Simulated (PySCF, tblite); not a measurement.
# C₄H₅BrF₂Ge: geometry, infrared bands and NMR shifts

Aim: predict the infrared bands and NMR shifts of C₄H₅BrF₂Ge (`F[CH](F)[GeH2][C]#CCBr`).

Programs: tblite 0.8.0 and PySCF 2.14.0, with density-fitted response routines of our own. Each step states its level of theory. These are calculated values for one molecule in the gas phase, unless marked as measured. Atoms count from 0, in the outputs and in this text.

### Step 1. The molecule as given

13 atoms, charge 0, multiplicity 1; geometry from: force field or distance geometry start.

Bonds of the start (Å): F0–C1 1.41, C1–F2 1.37, C1–Ge3 1.95, Ge3–C4 1.91, C4–C5 1.20, C5–C6 1.48, C6–Br7 1.93, C1–H8 1.11, Ge3–H9 1.52, Ge3–H10 1.56, C6–H11 1.13, C6–H12 1.10.

### Step 2. Geometry optimisation with GFN2-xTB

The job: settings as JSON, then the geometry in Å.

```
{"job": {"kind": "relax", "xc": "GFN2-xTB", "basis": "xTB"}, "charge": 0, "multiplicity": 1}
F     -1.642900     0.885500     1.738400
C     -2.395500     0.745600     0.560200
F     -2.174100     1.893100    -0.149500
Ge    -1.549900    -0.707100    -0.436200
C      0.347600    -0.519300    -0.275400
C      1.538100    -0.376200    -0.183600
C      2.996700    -0.177800    -0.046500
Br     3.507600     1.627600    -0.505900
H     -3.458500     0.535100     0.788000
H     -1.967800    -0.521300    -1.888300
H     -1.992000    -2.103300     0.112500
H      3.322800    -0.396300     1.015800
H      3.463500    -0.885300    -0.747100
```

Started as:

```bash
$ OMP_NUM_THREADS=1 python probes_run.py task.json out
```

One launch serves the whole session: the jobs run in the order shown.

Output:

```text
step      E/eV     max force
  0    -720.98040    1.637
  1    -721.08861    2.375
  2    -721.16003    1.651
  3    -721.20970    0.415
  4    -721.22600    0.304
  5    -721.23362    0.229
  6    -721.23622    0.202
  7    -721.23974    0.146
  8    -721.24219    0.144
  9    -721.24453    0.119
 10    -721.24615    0.114
 11    -721.24746    0.105
 12    -721.24837    0.087
 13    -721.24895    0.056
 14    -721.24933    0.048
 15    -721.24964    0.057
 16    -721.24996    0.073
 17    -721.25030    0.066
 18    -721.25063    0.041
 19    -721.25086    0.036
 20    -721.25101    0.035
 21    -721.25114    0.032
 22    -721.25128    0.030
 23    -721.25144    0.037
 24    -721.25160    0.039
 25    -721.25174    0.030
 26    -721.25185    0.032
 27    -721.25194    0.023
 28    -721.25200    0.023
 29    -721.25208    0.028
 30    -721.25219    0.046
 31    -721.25232    0.049
 32    -721.25244    0.032
 33    -721.25252    0.024
 34    -721.25258    0.027
 35    -721.25267    0.042
 36    -721.25279    0.047
 37    -721.25291    0.035
 38    -721.25300    0.027
 39    -721.25307    0.027
 40    -721.25318    0.048
 41    -721.25336    0.065
 42    -721.25363    0.066
 43    -721.25389    0.040
 44    -721.25407    0.033
 45    -721.25421    0.039
 46    -721.25442    0.059
 47    -721.25473    0.063
 48    -721.25506    0.062
 49    -721.25535    0.046
 50    -721.25563    0.057
 51    -721.25593    0.084
 52    -721.25613    0.091
 53    -721.25640    0.051
 54    -721.25653    0.022
 55    -721.25659    0.025
 56    -721.25665    0.029
 57    -721.25679    0.045
 58    -721.25696    0.046
 59    -721.25712    0.027
 60    -721.25721    0.021
 61    -721.25729    0.040
 62    -721.25740    0.037
 63    -721.25757    0.038
 64    -721.25776    0.028
 65    -721.25785    0.033
 66    -721.25798    0.035
 67    -721.25811    0.033
 68    -721.25830    0.034
 69    -721.25847    0.024
 70    -721.25860    0.025
 71    -721.25869    0.027
 72    -721.25881    0.037
 73    -721.25900    0.044
 74    -721.25921    0.042
 75    -721.25939    0.030
 76    -721.25954    0.029
 77    -721.25967    0.029
 78    -721.25962    0.076
 79    -721.25992    0.027
 80    -721.26004    0.024
 81    -721.26024    0.025
 82    -721.26030    0.016
 83    -721.26031    0.010
 84    -721.26034    0.010
 85    -721.26035    0.010
 86    -721.26038    0.012
 87    -721.26041    0.015
 88    -721.26044    0.017
 89    -721.26046    0.018
 90    -721.26051    0.021
 91    -721.26057    0.024
 92    -721.26067    0.024
 93    -721.26081    0.027
 94    -721.26098    0.036
 95    -721.26114    0.047
 96    -721.26137    0.053
 97    -721.26179    0.048
 98    -721.26222    0.051
 99    -721.26263    0.055
100    -721.26309    0.053
101    -721.26363    0.080
102    -721.26443    0.082
103    -721.26314    0.174
104    -721.26526    0.079
105    -721.26546    0.124
106    -721.26590    0.073
107    -721.26619    0.062
108    -721.26650    0.055
109    -721.26729    0.063
110    -721.26829    0.070
111    -721.26947    0.101
112    -721.26847    0.250
113    -721.27085    0.085
114    -721.27099    0.095
115    -721.27173    0.062
116    -721.27186    0.082
117    -721.27215    0.052
118    -721.27236    0.050
119    -721.27268    0.074
120    -721.27314    0.065
121    -721.27364    0.071
122    -721.27402    0.080
123    -721.27432    0.074
124    -721.27457    0.032
125    -721.27475    0.029
126    -721.27515    0.049
127    -721.27562    0.060
128    -721.27654    0.070
129    -721.27697    0.122
130    -721.27134    0.307
131    -721.27814    0.048
132    -721.27848    0.043
133    -721.27909    0.063
134    -721.27938    0.063
135    -721.27961    0.044
136    -721.28011    0.047
137    -721.28048    0.046
138    -721.28096    0.041
139    -721.28148    0.044
140    -721.28167    0.122
141    -721.28232    0.103
142    -721.28315    0.051
143    -721.28370    0.076
144    -721.28420    0.054
145    -721.28470    0.062
146    -721.28558    0.047
147    -721.28599    0.050
148    -721.28580    0.121
149    -721.28638    0.052
150    -721.28654    0.031
151    -721.28678    0.035
152    -721.28684    0.019
153    -721.28691    0.014
154    -721.28696    0.018
155    -721.28703    0.021
156    -721.28710    0.025
157    -721.28719    0.024
158    -721.28729    0.026
159    -721.28739    0.032
160    -721.28752    0.026
161    -721.28761    0.037
162    -721.28768    0.018
163    -721.28773    0.019
164    -721.28779    0.016
165    -721.28783    0.016
166    -721.28786    0.011
167    -721.28788    0.012
168    -721.28789    0.008
```

Along the way: (not every step is listed)

```csv
step,energy from step 0 (eV),largest force (eV/Å)
0,0.0000,1.6375
1,-0.1082,2.3748
2,-0.1796,1.6509
3,-0.2293,0.4146
4,-0.2456,0.3035
5,-0.2532,0.2290
6,-0.2558,0.2016
7,-0.2593,0.1462
8,-0.2618,0.1440
23,-0.2710,0.0368
38,-0.2726,0.0275
53,-0.2760,0.0514
68,-0.2779,0.0343
83,-0.2799,0.0103
98,-0.2818,0.0514
113,-0.2904,0.0853
128,-0.2961,0.0696
143,-0.3033,0.0755
158,-0.3069,0.0260
163,-0.3073,0.0189
164,-0.3074,0.0164
165,-0.3074,0.0158
166,-0.3075,0.0107
167,-0.3075,0.0116
168,-0.3075,0.0079
```

Close pairs (by a distance rule), those that changed most:

```csv
bond,before (Å),after (Å),change (Å)
Ge3–H10,1.564,1.497,-0.067
C1–Ge3,1.954,2.007,+0.053
F0–C1,1.405,1.360,-0.045
C6–Br7,1.932,1.976,+0.045
C5–C6,1.478,1.435,-0.043
C6–H11,1.133,1.091,-0.042
Ge3–H9,1.522,1.496,-0.027
Ge3–C4,1.914,1.888,-0.025
```

The end geometry stands in the next job.

### Step 3. Vibrational analysis with GFN2-xTB

The job: settings as JSON, then the geometry in Å.

```
{"job": {"kind": "ir", "xc": "GFN2-xTB", "basis": "xTB"}, "charge": 0, "multiplicity": 1}
F     -1.921369     0.067070     1.969500
C     -2.376357     0.516226     0.769190
F     -1.978693     1.811773     0.665341
Ge    -1.519713    -0.555480    -0.695301
C      0.340862    -0.359889    -0.437862
C      1.503636    -0.172514    -0.173513
C      2.904516     0.028456     0.063926
Br     3.941043    -0.205189    -1.602635
H     -3.472859     0.513559     0.814910
H     -1.917896     0.008107    -2.022354
H     -1.912340    -1.991997    -0.546783
H      3.106598     1.043554     0.407552
H      3.298186    -0.703188     0.770302
```

Output:

```text
mode    cm-1     km/mol
  1       8.1      4.21
  2      28.8      3.46
  3      38.6      4.59
  4      66.6      0.69
  5     141.7      6.05
  6     169.8      1.32
  7     194.7      5.36
  8     285.8     34.26
  9     302.4     15.78
 10     361.4      1.63
 11     450.7     90.65
 12     461.9     27.62
 13     487.4      7.04
 14     559.7     14.98
 15     583.7     13.18
 16     617.8      1.03
 17     671.7    276.30
 18     789.5    177.26
 19     848.2      0.40
 20     997.2    141.60
 21    1057.2     69.50
 22    1069.5     13.36
 23    1102.9      0.34
 24    1191.5     62.61
 25    1202.4     45.36
 26    1263.1      2.99
 27    1385.2      3.48
 28    2008.3    184.13
 29    2063.1    390.91
 30    2288.2     63.57
 31    2893.2     34.55
 32    2976.4      0.04
 33    2977.3      1.19
```

Which atoms move in the most intense modes:

```csv
cm⁻¹,km/mol,atoms
451,90.7,"H9 36 %, H10 36 %, Ge3 11 %"
672,276.3,"H10 44 %, H9 39 %"
790,177.3,"H10 49 %, H9 49 %"
997,141.6,"C1 62 %, F0 18 %, F2 17 %"
1057,69.5,"C1 54 %, F2 20 %, F0 19 %"
2008,184.1,"H10 55 %, H9 44 %"
2063,390.9,"H9 55 %, H10 44 %"
2288,63.6,"C5 54 %, C4 45 %"
```

### Step 4. NMR shieldings: PBE0/pcSseg-1

Same as in step 3 but for these lines:

```diff
@@ -1,2 +1,2 @@
-{"job": {"kind": "ir", "xc": "GFN2-xTB", "basis": "xTB"}, "charge": 0, "multiplicity": 1}
+{"job": {"kind": "nmr", "xc": "PBE0", "basis": "pcSseg-1"}, "charge": 0, "multiplicity": 1}
 F     -1.921369     0.067070     1.969500
```

Level: GIAO PBE0/pcSseg-1 NMR shielding, non-relativistic, gas phase.

Output:

```text
coarse grid: 58432 points
cycle   1  E = -5004.5931212605  dE = -9.133e-01  |g| = 1.288e+00  |ddm| = 4.003e+00
cycle   2  E = -5004.4822484937  dE =  1.109e-01  |g| = 1.390e+00  |ddm| = 1.644e+00
cycle   3  E = -5004.7228924826  dE = -2.406e-01  |g| = 2.584e-01  |ddm| = 1.036e+00
cycle   4  E = -5004.7313982083  dE = -8.506e-03  |g| = 1.207e-01  |ddm| = 2.023e-01
cycle   5  E = -5004.7338681287  dE = -2.470e-03  |g| = 4.385e-02  |ddm| = 9.977e-02
cycle   6  E = -5004.7343017699  dE = -4.336e-04  |g| = 8.883e-03  |ddm| = 3.289e-02
cycle   7  E = -5004.7343138400  dE = -1.207e-05  |g| = 1.198e-03  |ddm| = 6.177e-03
cycle   8  E = -5004.7343139882  dE = -1.481e-07  |g| = 3.120e-04  |ddm| = 1.223e-03
final grid: 121016 points
cycle   9  E = -5004.7342791303  dE = -1.044e-08  |g| = 3.456e-04  |ddm| = 1.498e-03
cycle  10  E = -5004.7342791160  dE =  1.434e-08  |g| = 4.304e-04  |ddm| = 7.445e-04
cycle  11  E = -5004.7342791485  dE = -3.251e-08  |g| = 1.083e-04  |ddm| = 4.098e-04
cycle  12  E = -5004.7342791514  dE = -2.870e-09  |g| = 1.422e-05  |ddm| = 8.355e-05
cycle  13  E = -5004.7342791514  dE = -4.002e-11  |g| = 2.981e-06  |ddm| = 1.374e-05
converged SCF energy = -5004.7342791514

GIAO shielding tensors (ppm)
atom      isotropic    diamagn.    paramagn.     s11        s22        s33       span
  0 F      312.597     475.634    -163.037    183.215    313.004    441.571    258.356
  1 C       59.177     239.664    -180.487     36.301     65.735     75.493     39.192
  2 F      312.598     475.511    -162.913    183.020    312.400    442.375    259.355
  3 Ge    1534.097    2754.335   -1220.237   1499.893   1532.325   1570.074     70.180
  4 C       97.602     267.495    -169.893     22.115     29.310    241.382    219.267
  5 C       72.994     268.007    -195.013    -39.510    -23.050    281.541    321.051
  6 C      156.230     242.818     -86.588    135.283    155.593    177.815     42.533
  7 Br    2095.963    3120.897   -1024.934   1383.624   1851.398   3052.866   1669.243
  8 H       25.161      26.123      -0.962     22.529     24.288     28.665      6.136
  9 H       27.294      27.778      -0.484     20.701     22.330     38.851     18.150
 10 H       27.319      27.795      -0.476     20.659     22.235     39.064     18.405
 11 H       27.549      26.856       0.693     20.440     27.399     34.809     14.370
 12 H       27.570      26.246       1.324     20.401     27.404     34.905     14.504
```

It took 93 s on 1 thread of Arm Neoverse N1, shared host; peak memory 1 GiB.

Shifts follow as δ = σ(reference) − σ, with reference shieldings (ppm) from runs at the same level and on the same kind of geometry: 1H TMS 31.72, 13C TMS 186.9, 19F CFCl3 170.9, 73Ge GeMe4 1331, 79Br HBr 2622. The references are single molecules in the gas phase, so shifts against H2O, NH3, PH3, H3PO4 or CFCl3 are not on the usual liquid scales and can be off by tens of ppm. Atoms listed in one row are averaged.

```csv
atoms,environment,σ (ppm),δ (ppm)
C1,sp3 CH bonded to 2 F and Ge,59.2,127.7
C5,alkyne carbon,73.0,113.9
C4,alkyne carbon,97.6,89.3
C6,propargylic sp3 CH2 bonded to Br,156.2,30.7
H8,hydrogen on an sp3 CH bonded to 2 F and Ge,25.16,6.56
"H9, H10",hydrogen on a germanium bonded to 2 C,27.31,4.41
"H11, H12",hydrogen on a propargylic sp3 CH2 bonded to Br,27.56,4.16
"F0, F2",fluorine of a CF2 group,312.6,-141.7
Ge3,"germanium bonded to 2 C, 2 H",1534,-203
Br7,bromine bonded to C,2096,526
```

The run also stored atomic charges by several schemes (e):

```csv
atoms,Mulliken,IAO,Hirshfeld,ESP fit
"F0, F2",-0.30,-0.30,-0.11,-0.16
C1,0.28,0.22,0.07,0.08
Ge3,0.53,0.66,0.36,0.31
C4,-0.36,-0.31,-0.16,-0.34
C5,-0.01,-0.01,-0.04,0.36
C6,-0.21,-0.30,-0.03,-0.86
Br7,-0.15,-0.05,-0.05,-0.02
```

Mayer bond orders: F0–C1 0.91, C1–F2 0.91, C1–Ge3 0.84, Ge3–C4 0.88, C4–C5 2.66, C5–C6 1.05, C6–Br7 1.05.

The fields below are evaluated on a grid from the run's orbitals.

Frontier orbitals at PBE0/pcSseg-1, with the share of their density that lies nearest to each atom:

```csv
orbital,energy (eV),lies on
HOMO,-7.92,"Br7 42 %; C4, C5 about 20 % each"
LUMO,-1.31,"Br7 33 %; C4, C6 about 18 % each; C5 12 %"
```

ELF in a plane through or near 6 of the atoms.

Ten even steps from '0' (0.00) to '9' (1.00):
```
0000000000000000000000000000
0000000000000000000000000000
0000000000000000000000000000
0000000000000000000000000000
0000000000000000000000000000
0000001650000000000000000000
0000004882001000001113400000
0000004993134300023479950000
0001103436667620152199980000
0035434239328662488699970000
0157766758136285148658820000
0168723635683292642300000000
0168623720476771661200000000
0047878840145532213100000000
0024788740012212344100000000
0002466630000001332000000000
0000123200000000110000000000
0000000000000000000000000000
0000000000000000000000000000
0000000000000000000000000000
```
The map spans 13.4 Å across and 9.0 Å up, centred on the molecule. Atoms in the plane (x, y in Å): C1 (2.5, 0.7), Ge3 (1.4, -1.0), C4 (-0.4, -0.5), C5 (-1.5, -0.1), C6 (-2.9, 0.4), H8 (3.6, 0.6).

On the surface of density 0.002 e/bohr³ the electrostatic potential runs from -0.85 V near F0 to 1.66 V near H8.

### Step 5. What came out

| quantity | value |
| --- | --- |
| strongest single infrared mode (GFN2-xTB) | 2063 cm⁻¹, 391 km/mol |
| zero-point energy (GFN2-xTB) | 45.1 kcal/mol |
| 13C shifts against TMS (PBE0/pcSseg-1) | 127.7, 113.9, 89.3, 30.7 ppm |
| 1H shifts against TMS (PBE0/pcSseg-1, means over atoms taken as alike) | 6.56, 4.41, 4.16 ppm |
| 19F shifts against CFCl3 (PBE0/pcSseg-1, means over atoms taken as alike) | -141.7 ppm |
| 73Ge shifts against GeMe4 (PBE0/pcSseg-1) | -203 ppm |
| 79Br shifts against HBr (PBE0/pcSseg-1) | 526 ppm |
| surface potential, least and greatest | -0.85 V and 1.66 V |

In words: Relaxing lowered the energy by 0.307 eV in 168 steps; the close pair that moved most is Ge3–H10, from 1.564 to 1.497 Å. All 33 modes are real, so the xTB geometry is a minimum. The strongest single mode, at 2063 cm⁻¹, moves mainly H9 and H10. GFN2-xTB is a fitted tight-binding method: band positions and strengths are rough. Its intensities can rank the bands wrongly. C6 stands next to heavy halogen, whose spin-orbit shielding this run leaves out, so the computed shift lies too far downfield, most of all for carbon beside Br or I. The most deshielded hydrogen is H8 (hydrogen on an sp3 CH bonded to 2 F and Ge), at 6.56 ppm: its carbon carries F, an electronegative neighbour. At PBE0/pcSseg-1: The widest tensor belongs to Br7: span 1669 ppm, with a paramagnetic part of -1025 ppm. At PBE0/pcSseg-1, counted by nearest atom on the grid, the HOMO lies on Br7 42 %; C4, C5 about 20 % each, the LUMO on Br7 33 %; C4, C6 about 18 % each. Spin-orbit coupling is left out, which matters for shieldings and couplings at and beside the heavy atoms.
